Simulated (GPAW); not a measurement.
The system is C.

```
C
1.0
     2.61972    0.00000    0.00000
     0.00000    2.61972    0.00000
     0.00000    0.00000    2.61972
C
3
Direct
  0.00000 0.50000 0.50000
  0.50000 0.00000 0.50000
  0.50000 0.50000 0.00000
```

The cell was built by a generator and needn't be a form met in nature.

| Item | Value |
| --- | --- |
| Program | GPAW 26.7.0 |
| Task | relaxation of cell and atoms |
| Functional | PBEsol |
| Potentials or basis | PAW data sets generated in the run's folder for this functional |
| Cutoff | 800 eV |
| Basis | pw |
| k mesh | 10 × 10 × 10 |
| Occupations | fermi-dirac, width 0.05 eV |
| Spin | no spin polarisation |

At the start: pressure -5.8 GPa; volume 5.99 Å³/atom.

Question: Where does the relaxation end?

Answer: Over 5 steps the energy falls by 4.5 meV/atom and the volume is 5.73 Å³/atom (-4.5 %); space group Pm-3m (No. 221, to 0.05 Å).

The path:
```
step  energy change (eV)  largest force (eV/Å)  pressure (GPa)  volume (Å³)
   1              0.0000                0.0000           -5.79        17.98
   2             -0.0015                0.0000           -5.38        17.92
   3             -0.0134                0.0000           -0.93        17.25
   4             -0.0135                0.0000            0.76        17.12
   5             -0.0136                0.0000           -0.05        17.18
```

Final structure:
```xyz
3
Lattice="2.5802 0.0000 0.0000 0.0000 2.5802 0.0000 0.0000 0.0000 2.5802" Properties=species:S:1:pos:R:3 pbc="T T T"
C     0.0000    1.2901    1.2901
C     1.2901    0.0000    1.2901
C     1.2901    1.2901    0.0000
```

Caveat: the real-space grid changes only in steps as the cell moves.

The PBEsol cell relaxation behind this (3 atoms in its input) needed 51 s of wall time on one thread of Arm Neoverse V2. The host was shared with other jobs.
